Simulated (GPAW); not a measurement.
Set up this calculation in GPAW 26.7.0, as an ASE script.

- Task: Fermi surface
- Functional: PBE
- Potentials or basis: GPAW PAW data sets (gpaw-data 1.2.1)
- Cutoff: 510 eV
- Basis: pw
- k mesh: 5 × 5 × 4
- Occupations: fermi-dirac, width 0.01 eV
- Spin: no spin polarisation
- Maxiter: 150
- Fermi k mesh: 8 × 8 × 6

The structure of HfGe lies in POSCAR:

```
HfGe
1.0
    3.2196660000      0.0000000000      0.0000000000
    0.0000000000      3.2196660000      0.0000000000
    0.0000000000      0.0000000000      4.1084277000
Hf Ge
1 1
Direct
    0.5000000000      0.5000000000      0.0000000000
    0.0000000000      0.0000000000      0.0000000000
```

The cell was built by a generator and needn't be a form met in nature.

One way to write it, as run:

run.py

```python
import json
import numpy as np
from ase.dft.bandgap import bandgap
from ase.io import read, write
from ase.units import GPa
from gpaw import GPAW, PW

atoms = read('POSCAR')

calc = GPAW(mode=PW(510),
            xc='PBE',
            kpts={'size': (5, 5, 4), 'gamma': True},
            occupations={'name': 'fermi-dirac', 'width': 0.01},
            nbands=18,
            convergence={'density': 1e-05, 'energy': 1e-05},
            maxiter=150,
            txt='gpaw.txt')
atoms.calc = calc
energy = atoms.get_potential_energy()
forces = atoms.get_forces()
stress = atoms.get_stress()
calc.write('gs.gpw')
write('result.traj', atoms)
print(f'Energy: {energy:.6f} eV')
print('Forces (eV/A):')
print(forces.round(4))
print('Stress (GPa):', (stress / GPa).round(3))
print('Fermi level:', round(calc.get_fermi_level(), 4), 'eV')
print(f'Gap: {bandgap(calc)[0]:.4f} eV, direct: {bandgap(calc, direct=True)[0]:.4f} eV')

size = (8, 8, 6)
dense = calc.fixed_density(kpts={'size': size, 'gamma': True}, update_fermi_level=True,
                           convergence={'bands': 'CBM+2.0', 'eigenstates': 1e-7}, txt='dense.txt')
ef = dense.get_fermi_level()
index = np.round(dense.get_bz_k_points() * size).astype(int) % size
recip = 2 * np.pi * atoms.cell.reciprocal()
sheets = []
for s, e_kn in enumerate(dense.eigenvalues()):
    for n in range(e_kn.shape[1] - 2):
        if e_kn[:, n].min() < ef < e_kn[:, n].max():
            e = np.empty(size)
            e[tuple(index.T)] = e_kn[dense.get_bz_to_ibz_map(), n] - ef
            de = np.array([(np.roll(e, -1, c) - np.roll(e, 1, c)) * size[c] / 2 for c in range(3)])
            v = np.linalg.norm(np.einsum('vc,cxyz->vxyz', np.linalg.inv(recip), de), axis=0)
            w = np.exp(-(e / 0.1)**2) / (0.1 * np.pi**0.5)
            sheets.append({'spin': s, 'band': n, 'filled': (e < 0).mean(), 'dos': w.mean(), 'bottom': e.min(), 'top': e.max(),
                           'velocity': (w * v).sum() / w.sum() * 1.519267e5, 'slice': e[:, :, 0].round(3).tolist()})
            print(f'spin {s} band {n}: filled share {sheets[-1]["filled"]:.3f}, from {e.min():.3f} to {e.max():.3f} eV,',
                  f'{w.mean():.3f} states/eV, mean velocity {sheets[-1]["velocity"]:.3e} m/s')
print('Fermi level on the dense mesh:', round(ef, 4), 'eV,', len(sheets), 'sheets')
json.dump({'ef': ef, 'sheets': sheets}, open('fermi.json', 'w'))
```

Potentials or basis: GPAW PAW data sets (gpaw-data 1.2.1), pw.

Run with:

```console
$ OMP_NUM_THREADS=1 python run.py
```

Results of the run:

```
Pressure               : 63.1 GPa
Band gap on the k mesh : none (metal or under the smearing width)
```

Caveat: the k mesh is coarse (spacing up to 0.39 Å⁻¹), so the values aren't converged; the cutoff is short for stress and forces, so pressures can be off by a GPa or more; the pressure on the cell as given is tens of GPa.

It took 61 s on 1 thread of Intel(R) Xeon(R) Processor @ 2.50GHz (Skylake/Cascade Lake), on a shared host, peak memory 0.19 GiB.
